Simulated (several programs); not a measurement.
SbSCl (Janus 2H monolayer) from semi-empirical methods to plane-wave DFT

SbSCl (Janus 2H monolayer), relaxed with r2SCAN in the unnamed code, was computed with several methods. In-plane lattice: a = 3.803 Å, b = 3.803 Å, γ = 120.0°; thickness between the outer nuclei 3.42 Å. Sb has 3 S at 2.67 Å and 3 Cl at 2.91 Å; S has 3 Sb at 2.67 Å; Cl has 3 Sb at 2.91 Å. No spin polarisation and no zero-point or thermal motion; the cell was built from a prototype and may be hypothetical.

```xyz
3
Lattice="3.8035 0.0000 0.0000 -1.9017 3.2939 0.0000 0.0000 0.0000 30.0391" Properties=species:S:1:pos:R:3 pbc="T T F"
Sb    0.0000    2.1959    9.1275
S     1.9017    1.0980   10.6485
Cl    1.9017    1.0980    7.2239
```
The sheet repeats along a and b alone.

Gaps and times are for a single point on this cell. Times are rough, from shared hosts (Arm Neoverse V1; Intel Xeon 6975P-C), and each method has its own mesh and cell size. PM6 (MOPAC), PM7 (MOPAC), GFN1-xTB (tblite) treat a cluster of cells at its zone centre, which samples few k points: where these miss a band edge, the gap comes out too large for that reason alone. Gaps from k meshes are read at a limited set of points (mesh, symmetry points, PBE's band edges), so each method's own least gap may be somewhat smaller. xTB and the PM methods were fitted mostly to molecules, and can miss a solid's gap by electronvolts. Minimal bases can be far off for gaps. Times of the plane-wave rungs are withheld (a dash), since they come from other jobs, hosts and meshes; the meshes of hybrids and Hartree-Fock don't converge their gaps to the digits shown. GLLB-SC's gap includes the derivative discontinuity. d marks a direct gap, i an indirect one (no mark: not told apart).

| method | kind | gap (eV) | atoms computed | processor time |
| --- | --- | --- | --- | --- |
| GFN1-xTB (tblite) | tight binding | 3.22 | cluster | – |
| PM7 (MOPAC) | semi-empirical | 5.60 | cluster | – |
| PM6 (MOPAC) | semi-empirical | 4.38 | cluster | – |
| light PBE (260 eV, its own mesh) | light plane-wave | 1.68 i | 3 | 4.8 s |
| PBE/single zeta (GPAW) | small basis | 2.00 i | 3 | – |
| LDA | semilocal | 1.59 i | 3 | – |
| PBE | semilocal | 1.66 i | 3 | – |
| r2SCAN | semilocal | 1.84 i | 3 | – |
| PBE+SOC | semilocal | 1.63 i | 3 | – |
| GLLB-SC (GPAW) | model potential | 2.81 | 3 | – |
| PBE0 | hybrid | 2.92 i | 3 | – |
| HSE06 | hybrid | 2.25 i | 3 | – |
| LC-ωPBE | hybrid | 6.58 i | 3 | – |
| r2SCANh | hybrid | 2.32 i | 3 | – |
| HSE06+SOC | hybrid | 2.21 i | 3 | – |

Against HSE06 (2.25 eV) the nearest gap at the points sampled is that of HSE06+SOC (-0.04 eV) and the farthest that of LC-ωPBE (+4.33 eV). HSE06 is only a yardstick of convenience, and nearness to it can be luck.

Runs without a result: GFN2-xTB (tblite) (single point).

Only the rows marked +SOC include spin-orbit coupling.
